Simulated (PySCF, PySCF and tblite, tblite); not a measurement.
# C6H10FN: a scan of pyramidal angle, part 2 of 4

PySCF and tblite. Atoms count from 0. Earlier steps stand in the parts before.

### 7 Shieldings, coordinate held at 53.1: PBE0/pcSseg-1

Job settings and geometry (Å):

```
{"job": {"kind": "nmr", "xc": "PBE0", "basis": "pcSseg-1", "every": 1, "pop": false}, "charge": 0, "multiplicity": 1}
C      3.038785     0.458842    -0.550820
C      1.594131     0.412906    -0.181594
C      0.607902     0.663594    -1.029253
N     -0.770606     0.699266    -0.695686
C     -1.517767    -0.288942    -1.471655
C     -1.212457    -0.540196    -0.062928
C     -2.292992    -0.398731     0.980078
F     -3.052907    -1.544777     1.039772
H      3.497680    -0.520276    -0.412031
H      3.165761     0.761785    -1.587094
H      3.568246     1.164042     0.088854
H      1.374808     0.153503     0.845674
H      0.812363     0.961400    -2.050280
H     -0.991337    -0.849862    -2.233802
H     -2.522281     0.006264    -1.746058
H     -0.458081    -1.286161     0.171416
H     -2.966253     0.425979     0.728630
H     -1.869799    -0.250772     1.978943
```

What it wrote:

```text
coarse grid: 14864 points
cycle   1  E = -388.5824902306  dE =  1.110e+00  |g| = 5.325e-01  |ddm| = 3.694e+00
cycle   2  E = -388.5592902365  dE =  2.320e-02  |g| = 6.780e-01  |ddm| = 8.918e-01
cycle   3  E = -388.6381196659  dE = -7.883e-02  |g| = 8.655e-02  |ddm| = 5.203e-01
cycle   4  E = -388.6393607254  dE = -1.241e-03  |g| = 4.147e-02  |ddm| = 1.089e-01
cycle   5  E = -388.6397410803  dE = -3.804e-04  |g| = 1.330e-02  |ddm| = 4.249e-02
cycle   6  E = -388.6397759445  dE = -3.486e-05  |g| = 4.001e-03  |ddm| = 1.228e-02
cycle   7  E = -388.6397794747  dE = -3.530e-06  |g| = 4.868e-04  |ddm| = 3.289e-03
final grid: 143568 points
cycle   8  E = -388.6940673704  dE = -5.303e-05  |g| = 9.174e-03  |ddm| = 3.478e-02
cycle   9  E = -388.6940622521  dE =  5.118e-06  |g| = 1.077e-02  |ddm| = 1.656e-02
cycle  10  E = -388.6940879546  dE = -2.570e-05  |g| = 1.422e-03  |ddm| = 8.876e-03
cycle  11  E = -388.6940882805  dE = -3.259e-07  |g| = 2.393e-04  |ddm| = 1.135e-03
cycle  12  E = -388.6940882883  dE = -7.720e-09  |g| = 1.251e-04  |ddm| = 2.550e-04
cycle  13  E = -388.6940882916  dE = -3.343e-09  |g| = 2.927e-05  |ddm| = 1.188e-04
cycle  14  E = -388.6940882918  dE = -1.919e-10  |g| = 7.965e-06  |ddm| = 3.121e-05
converged SCF energy = -388.6940882918

GIAO shielding tensors (ppm)
atom      isotropic    diamagn.    paramagn.     s11        s22        s33       span
  0 C      168.359     245.826     -77.466    155.847    162.166    187.064     31.217
  1 C       67.434     258.597    -191.162    -36.864     81.109    158.058    194.922
  2 C       32.377     254.711    -222.333    -75.959     66.594    106.497    182.457
  3 N      204.172     320.407    -116.234    135.650    185.233    291.634    155.984
  4 C      152.115     257.094    -104.980    113.269    153.671    189.405     76.137
  5 C      139.241     249.683    -110.442     83.722    153.716    180.285     96.563
  6 C       96.760     241.705    -144.945     61.565     81.958    146.758     85.192
  7 F      425.931     467.623     -41.692    395.193    420.468    462.131     66.937
  8 H       29.900      28.115       1.785     25.417     28.080     36.204     10.787
  9 H       30.174      28.545       1.630     26.291     29.470     34.762      8.471
 10 H       29.835      27.243       2.592     25.545     27.489     36.471     10.925
 11 H       26.469      35.760      -9.291     23.319     24.348     31.739      8.420
 12 H       25.545      33.054      -7.509     22.397     24.302     29.935      7.539
 13 H       30.191      32.673      -2.482     25.381     28.501     36.693     11.311
 14 H       30.047      32.118      -2.071     24.831     26.961     38.347     13.516
 15 H       29.664      33.312      -3.648     24.771     29.527     34.694      9.923
 16 H       27.674      29.335      -1.661     22.986     29.101     30.934      7.948
 17 H       26.380      29.469      -3.089     21.792     27.924     29.424      7.631
```

It took 18 s on 1 thread of Intel Xeon 6975P-C, shared host; peak memory 0.87 GiB.

This run: HOMO -6.45 eV, LUMO 0.57 eV; dipole 1.59 D.

### 8 Shieldings, coordinate held at -33.4: PBE0/pcSseg-1

Job settings and geometry (Å):

```
{"job": {"kind": "nmr", "xc": "PBE0", "basis": "pcSseg-1", "every": 1, "pop": false}, "charge": 0, "multiplicity": 1}
C      2.846889     0.938670    -0.228361
C      1.551465     0.198438    -0.177306
C      0.686108     0.154656    -1.186608
N     -0.446661    -0.616321    -1.220678
C     -1.793692    -0.455900    -1.631489
C     -1.432585    -1.027488    -0.291247
C     -1.696587    -0.202106     0.948472
F     -3.004816    -0.349588     1.347410
H      3.686552     0.250640    -0.125243
H      2.949112     1.472183    -1.170002
H      2.910034     1.656450     0.589786
H      1.345366    -0.348456     0.732075
H      0.871257     0.684486    -2.112846
H     -2.134446    -1.116701    -2.419436
H     -2.233796     0.537627    -1.658076
H     -1.526201    -2.099476    -0.139048
H     -1.536930     0.863600     0.753146
H     -1.074401    -0.526886     1.789068
```

What it wrote:

```text
coarse grid: 14864 points
cycle   1  E = -388.5735219955  dE =  1.186e+00  |g| = 5.449e-01  |ddm| = 3.712e+00
cycle   2  E = -388.5390681047  dE =  3.445e-02  |g| = 7.202e-01  |ddm| = 9.767e-01
cycle   3  E = -388.6333911512  dE = -9.432e-02  |g| = 9.096e-02  |ddm| = 5.816e-01
cycle   4  E = -388.6347982985  dE = -1.407e-03  |g| = 4.832e-02  |ddm| = 1.223e-01
cycle   5  E = -388.6353106213  dE = -5.123e-04  |g| = 1.409e-02  |ddm| = 4.734e-02
cycle   6  E = -388.6353499997  dE = -3.938e-05  |g| = 3.431e-03  |ddm| = 1.206e-02
cycle   7  E = -388.6353525131  dE = -2.513e-06  |g| = 6.148e-04  |ddm| = 3.221e-03
final grid: 143568 points
cycle   8  E = -388.6886768800  dE = -4.923e-05  |g| = 8.839e-03  |ddm| = 2.979e-02
cycle   9  E = -388.6886703175  dE =  6.562e-06  |g| = 1.085e-02  |ddm| = 1.662e-02
cycle  10  E = -388.6886956654  dE = -2.535e-05  |g| = 1.457e-03  |ddm| = 9.122e-03
cycle  11  E = -388.6886960342  dE = -3.688e-07  |g| = 2.725e-04  |ddm| = 1.170e-03
cycle  12  E = -388.6886960434  dE = -9.174e-09  |g| = 1.792e-04  |ddm| = 3.499e-04
cycle  13  E = -388.6886960509  dE = -7.528e-09  |g| = 2.352e-05  |ddm| = 1.648e-04
cycle  14  E = -388.6886960510  dE = -1.205e-10  |g| = 5.834e-06  |ddm| = 2.766e-05
converged SCF energy = -388.6886960510

GIAO shielding tensors (ppm)
atom      isotropic    diamagn.    paramagn.     s11        s22        s33       span
  0 C      168.324     245.550     -77.226    155.765    161.526    187.681     31.916
  1 C       85.074     258.787    -173.713     -2.776    100.209    157.790    160.566
  2 C       50.601     255.322    -204.721    -51.328     83.185    119.946    171.275
  3 N      195.150     325.538    -130.388    120.694    219.112    245.645    124.951
  4 C      156.906     256.747     -99.842    121.678    150.080    198.959     77.281
  5 C      151.696     252.042    -100.346    107.207    150.294    197.587     90.380
  6 C       98.355     246.290    -147.935     64.076     83.376    147.612     83.536
  7 F      432.598     467.060     -34.462    397.406    440.614    459.775     62.368
  8 H       29.790      27.312       2.478     25.201     27.584     36.585     11.384
  9 H       30.238      28.821       1.417     26.461     29.382     34.872      8.411
 10 H       29.914      28.657       1.257     25.351     28.114     36.277     10.927
 11 H       27.208      36.291      -9.083     23.520     26.422     31.682      8.162
 12 H       25.471      32.444      -6.973     22.406     25.412     28.595      6.189
 13 H       29.514      30.036      -0.522     23.744     25.855     38.942     15.198
 14 H       29.840      32.035      -2.195     25.118     27.706     36.696     11.578
 15 H       28.991      30.569      -1.578     22.952     26.448     37.573     14.622
 16 H       27.543      31.461      -3.918     22.394     29.516     30.719      8.325
 17 H       26.272      31.221      -4.949     20.710     28.213     29.893      9.183
```

Wall time 20 s (1 thread of Intel Xeon 6975P-C, shared host); peak memory 0.87 GiB.

This run: HOMO -5.67 eV, LUMO 0.86 eV; dipole 1.01 D.

### 9 Shieldings, coordinate held at 33.5: PBE0/pcSseg-1

Job settings and geometry (Å):

```
{"job": {"kind": "nmr", "xc": "PBE0", "basis": "pcSseg-1", "every": 1, "pop": false}, "charge": 0, "multiplicity": 1}
C      3.103123     0.685050    -0.432840
C      1.687090     0.260122    -0.223612
C      0.706314     0.487628    -1.092049
N     -0.619116     0.219512    -0.862364
C     -1.689649    -0.394334    -1.559402
C     -1.345477    -0.759500    -0.144970
C     -2.192559    -0.278022     1.008746
F     -3.211859    -1.168510     1.251074
H      3.771249    -0.175650    -0.384584
H      3.223966     1.166750    -1.400176
H      3.412220     1.384590     0.345002
H      1.466813    -0.234579     0.712330
H      0.885411     0.979894    -2.039185
H     -1.477964    -1.121402    -2.338807
H     -2.552312     0.231344    -1.754165
H     -0.894962    -1.738264     0.021566
H     -2.652442     0.688151     0.782486
H     -1.607643    -0.209969     1.932439
```

What it wrote:

```text
coarse grid: 14864 points
cycle   1  E = -388.5774371975  dE =  1.180e+00  |g| = 5.398e-01  |ddm| = 3.712e+00
cycle   2  E = -388.5442180431  dE =  3.322e-02  |g| = 7.112e-01  |ddm| = 9.718e-01
cycle   3  E = -388.6362096324  dE = -9.199e-02  |g| = 9.159e-02  |ddm| = 5.845e-01
cycle   4  E = -388.6376483158  dE = -1.439e-03  |g| = 4.795e-02  |ddm| = 1.240e-01
cycle   5  E = -388.6381535338  dE = -5.052e-04  |g| = 1.402e-02  |ddm| = 4.745e-02
cycle   6  E = -388.6381924820  dE = -3.895e-05  |g| = 3.302e-03  |ddm| = 1.217e-02
cycle   7  E = -388.6381947719  dE = -2.290e-06  |g| = 6.252e-04  |ddm| = 2.862e-03
final grid: 143568 points
cycle   8  E = -388.6917755953  dE = -4.825e-05  |g| = 8.928e-03  |ddm| = 3.136e-02
cycle   9  E = -388.6917697708  dE =  5.824e-06  |g| = 1.074e-02  |ddm| = 1.699e-02
cycle  10  E = -388.6917951107  dE = -2.534e-05  |g| = 1.465e-03  |ddm| = 9.193e-03
cycle  11  E = -388.6917954789  dE = -3.683e-07  |g| = 2.448e-04  |ddm| = 1.175e-03
cycle  12  E = -388.6917954852  dE = -6.207e-09  |g| = 1.660e-04  |ddm| = 3.060e-04
cycle  13  E = -388.6917954917  dE = -6.531e-09  |g| = 2.637e-05  |ddm| = 1.572e-04
cycle  14  E = -388.6917954918  dE = -1.569e-10  |g| = 6.208e-06  |ddm| = 3.012e-05
converged SCF energy = -388.6917954918

GIAO shielding tensors (ppm)
atom      isotropic    diamagn.    paramagn.     s11        s22        s33       span
  0 C      168.282     245.371     -77.089    155.297    162.143    187.406     32.109
  1 C       82.651     258.953    -176.301     -7.458     95.501    159.911    167.369
  2 C       49.419     253.080    -203.661    -53.720     81.482    120.496    174.216
  3 N      196.347     326.265    -129.918    124.437    207.964    256.639    132.202
  4 C      156.865     255.955     -99.091    122.805    150.564    197.226     74.421
  5 C      151.982     248.144     -96.162    103.505    153.107    199.333     95.828
  6 C       96.876     243.846    -146.970     61.265     81.776    147.586     86.321
  7 F      427.523     466.011     -38.488    395.142    425.553    461.874     66.732
  8 H       29.834      27.515       2.318     25.271     27.796     36.433     11.162
  9 H       30.164      28.430       1.733     26.353     29.335     34.803      8.451
 10 H       29.761      27.835       1.926     25.240     27.711     36.331     11.091
 11 H       27.025      36.502      -9.476     23.284     26.003     31.789      8.505
 12 H       25.420      32.234      -6.815     22.247     25.329     28.684      6.436
 13 H       29.717      31.358      -1.641     24.872     26.842     37.436     12.564
 14 H       29.795      31.523      -1.728     24.362     26.629     38.394     14.032
 15 H       29.452      31.704      -2.252     24.607     27.944     35.805     11.199
 16 H       27.701      29.960      -2.258     23.233     29.251     30.620      7.387
 17 H       26.414      30.342      -3.928     21.375     28.546     29.320      7.945
```

It took 19 s on 1 thread of Intel Xeon 6975P-C, shared host; peak memory 0.87 GiB.

This run: HOMO -5.75 eV, LUMO 0.84 eV; dipole 1.30 D.

### 10 Shieldings, coordinate held at -45.4: PBE0/pcSseg-1

Job settings and geometry (Å):

```
{"job": {"kind": "nmr", "xc": "PBE0", "basis": "pcSseg-1", "every": 1, "pop": false}, "charge": 0, "multiplicity": 1}
C      2.699571     0.993019    -0.162811
C      1.507128     0.096027    -0.191870
C      0.638187     0.047006    -1.194741
N     -0.414214    -0.857718    -1.299709
C     -1.754412    -0.470227    -1.644423
C     -1.439721    -1.043651    -0.310349
C     -1.522644    -0.158067     0.909349
F     -2.823879    -0.099948     1.352465
H      3.613075     0.405984    -0.069571
H      2.760852     1.591026    -1.068625
H      2.650500     1.662785     0.696348
H      1.373713    -0.547167     0.666864
H      0.768683     0.662204    -2.077218
H     -2.244018    -1.085827    -2.387251
H     -1.997403     0.585789    -1.702554
H     -1.705433    -2.079295    -0.120395
H     -1.215470     0.867351     0.680110
H     -0.928306    -0.552798     1.739616
```

What it wrote:

```text
coarse grid: 14864 points
cycle   1  E = -388.5804025522  dE =  1.148e+00  |g| = 5.393e-01  |ddm| = 3.705e+00
cycle   2  E = -388.5530755398  dE =  2.733e-02  |g| = 6.960e-01  |ddm| = 9.255e-01
cycle   3  E = -388.6380439059  dE = -8.497e-02  |g| = 8.700e-02  |ddm| = 5.380e-01
cycle   4  E = -388.6393057818  dE = -1.262e-03  |g| = 4.391e-02  |ddm| = 1.119e-01
cycle   5  E = -388.6397327283  dE = -4.269e-04  |g| = 1.386e-02  |ddm| = 4.475e-02
cycle   6  E = -388.6397708958  dE = -3.817e-05  |g| = 3.840e-03  |ddm| = 1.232e-02
cycle   7  E = -388.6397741443  dE = -3.249e-06  |g| = 4.999e-04  |ddm| = 3.475e-03
final grid: 143568 points
cycle   8  E = -388.6927964717  dE = -4.798e-05  |g| = 8.815e-03  |ddm| = 3.374e-02
cycle   9  E = -388.6927911550  dE =  5.317e-06  |g| = 1.049e-02  |ddm| = 1.619e-02
cycle  10  E = -388.6928154021  dE = -2.425e-05  |g| = 1.395e-03  |ddm| = 8.760e-03
cycle  11  E = -388.6928157245  dE = -3.224e-07  |g| = 2.362e-04  |ddm| = 1.089e-03
cycle  12  E = -388.6928157312  dE = -6.696e-09  |g| = 1.446e-04  |ddm| = 2.915e-04
cycle  13  E = -388.6928157359  dE = -4.760e-09  |g| = 3.077e-05  |ddm| = 1.395e-04
cycle  14  E = -388.6928157362  dE = -2.141e-10  |g| = 5.145e-06  |ddm| = 3.084e-05
converged SCF energy = -388.6928157362

GIAO shielding tensors (ppm)
atom      isotropic    diamagn.    paramagn.     s11        s22        s33       span
  0 C      168.448     245.953     -77.506    156.143    161.745    187.455     31.312
  1 C       75.550     258.405    -182.855    -21.507     90.687    157.470    178.977
  2 C       44.217     256.364    -212.147    -59.046     77.066    114.632    173.677
  3 N      198.017     322.405    -124.389    119.949    204.108    269.994    150.045
  4 C      154.621     257.508    -102.887    119.547    151.054    193.261     73.714
  5 C      148.668     252.857    -104.189    105.749    152.626    187.629     81.880
  6 C       97.949     246.128    -148.179     63.577     81.983    148.286     84.709
  7 F      435.323     468.007     -32.684    399.259    452.565    454.145     54.885
  8 H       29.824      27.227       2.597     25.386     27.475     36.611     11.224
  9 H       30.241      29.033       1.208     26.468     29.427     34.827      8.359
 10 H       29.963      28.980       0.983     25.415     28.318     36.155     10.740
 11 H       26.874      35.653      -8.779     23.740     25.413     31.469      7.728
 12 H       25.647      32.959      -7.312     22.673     24.978     29.290      6.616
 13 H       29.711      30.289      -0.577     24.175     25.887     39.072     14.896
 14 H       30.125      32.398      -2.273     25.677     28.444     36.255     10.578
 15 H       29.170      30.620      -1.450     23.235     26.588     37.687     14.452
 16 H       27.395      31.421      -4.025     21.820     28.869     31.497      9.677
 17 H       26.356      31.255      -4.899     21.050     28.204     29.814      8.763
```

It took 21 s on 1 thread of Intel Xeon 6975P-C, shared host; peak memory 0.87 GiB.

This run: HOMO -5.99 eV, LUMO 0.60 eV; dipole 1.09 D.

### 11 Shieldings, coordinate held at -16.7: PBE0/pcSseg-1

Job settings and geometry (Å):

```
{"job": {"kind": "nmr", "xc": "PBE0", "basis": "pcSseg-1", "every": 1, "pop": false}, "charge": 0, "multiplicity": 1}
C      2.971732     0.879542    -0.294986
C      1.627458     0.237773    -0.179723
C      0.722410     0.242551    -1.156423
N     -0.480557    -0.390260    -1.112087
C     -1.793706    -0.439383    -1.616416
C     -1.432489    -0.975389    -0.259132
C     -1.881326    -0.226926     0.978508
F     -3.147525    -0.622475     1.340153
H      3.763890     0.133844    -0.213455
H      3.075936     1.389845    -1.249484
H      3.119532     1.605390     0.505615
H      1.413622    -0.273438     0.748078
H      0.910380     0.739915    -2.099409
H     -1.991339    -1.134429    -2.426500
H     -2.377472     0.477203    -1.669128
H     -1.380762    -2.054285    -0.121744
H     -1.918511     0.851909     0.796228
H     -1.230227    -0.439681     1.832693
```

What it wrote:

```text
coarse grid: 14864 points
cycle   1  E = -388.5659149971  dE =  1.213e+00  |g| = 5.496e-01  |ddm| = 3.719e+00
cycle   2  E = -388.5235009282  dE =  4.241e-02  |g| = 7.439e-01  |ddm| = 1.032e+00
cycle   3  E = -388.6277240792  dE = -1.042e-01  |g| = 9.673e-02  |ddm| = 6.303e-01
cycle   4  E = -388.6293918332  dE = -1.668e-03  |g| = 5.069e-02  |ddm| = 1.310e-01
cycle   5  E = -388.6299482403  dE = -5.564e-04  |g| = 1.403e-02  |ddm| = 4.810e-02
cycle   6  E = -388.6299874787  dE = -3.924e-05  |g| = 3.083e-03  |ddm| = 1.173e-02
cycle   7  E = -388.6299894321  dE = -1.953e-06  |g| = 6.657e-04  |ddm| = 2.908e-03
final grid: 143568 points
cycle   8  E = -388.6831213243  dE = -4.774e-05  |g| = 8.810e-03  |ddm| = 2.908e-02
cycle   9  E = -388.6831149141  dE =  6.410e-06  |g| = 1.079e-02  |ddm| = 1.706e-02
cycle  10  E = -388.6831400870  dE = -2.517e-05  |g| = 1.429e-03  |ddm| = 9.273e-03
cycle  11  E = -388.6831404391  dE = -3.521e-07  |g| = 2.731e-04  |ddm| = 1.157e-03
cycle  12  E = -388.6831404480  dE = -8.910e-09  |g| = 1.760e-04  |ddm| = 3.419e-04
cycle  13  E = -388.6831404554  dE = -7.374e-09  |g| = 2.480e-05  |ddm| = 1.664e-04
cycle  14  E = -388.6831404555  dE = -1.298e-10  |g| = 6.410e-06  |ddm| = 2.787e-05
converged SCF energy = -388.6831404555

GIAO shielding tensors (ppm)
atom      isotropic    diamagn.    paramagn.     s11        s22        s33       span
  0 C      168.168     245.341     -77.173    155.654    161.181    187.668     32.014
  1 C       91.049     258.819    -167.770      8.564    105.914    158.668    150.104
  2 C       54.748     254.576    -199.828    -46.060     87.318    122.987    169.047
  3 N      196.920     329.091    -132.171    126.562    227.639    236.558    109.997
  4 C      157.452     255.662     -98.210    122.824    148.822    200.709     77.885
  5 C      153.057     250.300     -97.243    107.110    150.021    202.041     94.931
  6 C       98.163     245.963    -147.800     63.669     83.287    147.534     83.865
  7 F      431.076     466.218     -35.142    397.036    433.909    462.283     65.248
  8 H       29.762      27.335       2.427     25.097     27.644     36.544     11.447
  9 H       30.247      28.693       1.554     26.485     29.358     34.897      8.412
 10 H       29.838      28.408       1.430     25.246     27.966     36.302     11.056
 11 H       27.361      36.498      -9.137     23.428     26.976     31.680      8.252
 12 H       25.374      32.258      -6.884     22.157     25.598     28.367      6.210
 13 H       29.327      29.932      -0.605     23.566     25.920     38.495     14.929
 14 H       29.641      31.626      -1.985     24.555     27.166     37.202     12.647
 15 H       28.911      30.501      -1.590     23.020     26.538     37.175     14.155
 16 H       27.685      31.066      -3.381     23.081     29.964     30.009      6.928
 17 H       26.299      31.114      -4.815     20.709     28.321     29.866      9.157
```

Wall time 19 s (1 thread of Intel Xeon 6975P-C, shared host); peak memory 0.87 GiB.

In short: HOMO -5.46 eV, LUMO 1.02 eV; dipole 1.07 D.

(Continued in part 3 of 4.)
